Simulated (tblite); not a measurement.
# C6H11P2: the cost of one run

Programs: tblite 0.8.0 and PySCF 2.14.0, with density-fitted response routines of our own. Each step states its level of theory. These are calculated values for one molecule, in the gas phase or a continuum, unless marked as measured. Atoms are numbered from 0 throughout.

### Step 1. Starting geometry

19 atoms, charge 1, multiplicity 1; geometry from: force field or distance geometry start.

Bonds of the start (Å): C0–C1 1.20, C1–P2 1.84, P2–C3 1.84, C3–C4 1.33, P2–C5 1.87, C5–P6 1.82, P6–C7 1.83, C0–H8 1.06, C3–H9 1.09, C4–H10 1.08, C4–H11 1.11, C5–H12 1.11, C5–H13 1.11, P6–H14 1.42, P6–H15 1.40, C7–H16 1.10, C7–H17 1.10, C7–H18 1.12.

### Step 2. Relaxing the molecule with GFN2-xTB

The job: settings as JSON, then the geometry in Å.

```
{"job": {"kind": "relax", "xc": "GFN2-xTB", "basis": "xTB"}, "charge": 1, "multiplicity": 1}
C     -1.816500     2.524800     0.402100
C     -1.507600     1.365300     0.484300
P     -0.983000    -0.388600     0.630400
C     -2.246800    -1.401200    -0.241500
C     -3.508600    -1.024300    -0.400700
C      0.674000    -0.544200    -0.216400
P      1.802100     0.562100     0.689800
C      3.481700    -0.147400     0.569600
H     -2.099500     3.543000     0.307400
H     -1.916200    -2.377500    -0.603900
H     -3.896800    -0.072300    -0.057100
H     -4.148700    -1.749100    -0.942600
H      0.507800    -0.193400    -1.257500
H      1.024500    -1.598700    -0.221300
H      1.461600     0.533800     2.066300
H      1.726700     1.859500     0.158900
H      3.735700    -0.382000    -0.474600
H      4.229000     0.570600     0.923700
H      3.470900    -1.071300     1.206000
```

Run with:

```
> OMP_NUM_THREADS=1 python probes_run.py task.json out
```

This one command runs all jobs of the session in turn.

Q: Estimate the wall time and peak memory of this first job on 1 thread of Arm Neoverse N1, shared host.

About 1.5 s, with a peak of 0.18 GiB.
